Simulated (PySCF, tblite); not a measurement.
**C6H9NOSe: geometry, infrared bands and NMR shifts**

What infrared bands and NMR shifts should C6H9NOSe (`CO[C@@H]1C[C@@H](C#N)C[Se]1`) show?

Computed with tblite 0.8.0 and PySCF 2.14.0, with density-fitted response routines of our own, on a single molecule in the gas phase. Atoms are numbered from 0 throughout.

## Step 1: The molecule as given

18 atoms, charge 0, multiplicity 1; geometry from: force field or distance geometry start.

Bonds of the start (Å): C0–O1 1.41, O1–C2 1.36, C2–C3 1.55, C3–C4 1.52, C4–C5 1.45, C5–N6 1.14, C4–C7 1.51, C7–Se8 1.97, Se8–C2 1.97, C0–H9 1.12, C0–H10 1.10, C0–H11 1.11, C2–H12 1.08, C3–H13 1.09, C3–H14 1.09, C4–H15 1.13, C7–H16 1.11, C7–H17 1.08.

## Step 2: Relaxing the molecule with GFN2-xTB

What the job is given:

```
{"job": {"kind": "relax", "xc": "GFN2-xTB", "basis": "xTB"}, "charge": 0, "multiplicity": 1}
C      2.842100     0.521300     0.407900
O      1.474600     0.538400     0.752100
C      0.863700    -0.437600     0.024500
C     -0.365900     0.129500    -0.725800
C     -1.462500     0.271200     0.318200
C     -2.562800     1.096100    -0.137200
N     -3.423600     1.758600    -0.493800
C     -1.854900    -1.126300     0.724700
Se    -0.045100    -1.767900     1.152300
H      2.910600     0.743300    -0.689700
H      3.312900    -0.452300     0.609000
H      3.368200     1.349000     0.920500
H      1.484600    -0.999000    -0.656300
H     -0.692400    -0.609500    -1.461400
H     -0.122500     1.101800    -1.163500
H     -0.994100     0.712600     1.247900
H     -2.204400    -1.630200    -0.197700
H     -2.537400    -1.192700     1.562400
```

Command:

```sh
$ OMP_NUM_THREADS=1 python probes_run.py task.json out
```

The driver reads the jobs from task.json and runs them one after another.

**Question.** This job is followed by: GFN2-xTB harmonic vibrations, gas phase; GIAO PBE0/pcSseg-1 NMR shielding, non-relativistic, gas phase. What will the session give for the following? strongest single infrared mode (GFN2-xTB); zero-point energy (GFN2-xTB); 13C shifts against TMS (PBE0/pcSseg-1); 1H shifts against TMS (PBE0/pcSseg-1, means over atoms taken as alike); 17O shifts against H2O (PBE0/pcSseg-1); 15N shifts against NH3 (PBE0/pcSseg-1); 77Se shifts against Me2Se (PBE0/pcSseg-1); surface potential, least and greatest.

**Answer**, as computed:

| quantity | value |
| --- | --- |
| strongest single infrared mode (GFN2-xTB) | 2410 cm⁻¹, 224 km/mol |
| zero-point energy (GFN2-xTB) | 87.3 kcal/mol |
| 13C shifts against TMS (PBE0/pcSseg-1) | 124.6, 101.6, 58.2, 48.0, 36.7, 31.5 ppm |
| 1H shifts against TMS (PBE0/pcSseg-1, means over atoms taken as alike) | 5.33, 3.46, 3.16, 3.11, 3.10, 2.55, 2.00 ppm |
| 17O shifts against H2O (PBE0/pcSseg-1) | 79.0 ppm |
| 15N shifts against NH3 (PBE0/pcSseg-1) | 300.1 ppm |
| 77Se shifts against Me2Se (PBE0/pcSseg-1) | 385 ppm |
| surface potential, least and greatest | -1.75 V and 1.13 V |

What this shows: Over 105 steps the energy fell by 0.628 eV; of the close pairs, C2–Se8 changed most, 1.967 to 2.030 Å. No mode is imaginary among the 48: a minimum at this level. The strongest single mode, at 2410 cm⁻¹, moves mainly C5 and N6. Unscaled tight-binding wavenumbers are off by several per cent, some by more. Its intensities can rank the bands wrongly. C5 (nitrile carbon) lies farthest downfield among carbon, at 124.6 ppm; this is the usual window of a C≡N carbon, which has no attached hydrogen. H12 (hydrogen on an sp3 CH bonded to O and Se) lies farthest downfield among hydrogen, at 5.33 ppm; its carbon carries O, an electronegative neighbour. At PBE0/pcSseg-1: The widest tensor belongs to Se8: span 1143 ppm, with a paramagnetic part of -1625 ppm. At PBE0/pcSseg-1, counted by nearest atom on the grid, the HOMO lies on Se8 80 %, the LUMO on Se8 42 %; C2, C7 about 11 % each. Spin-orbit coupling is left out, which matters for shieldings and couplings at and beside the heavy atoms.

Wall-clock times with 18 atoms in the input: PBE0/pcSseg-1 NMR shielding in PySCF, 2.3 min, on one thread of Intel Xeon at 2.7 GHz. The hosts were shared with other jobs, which can slow a run.
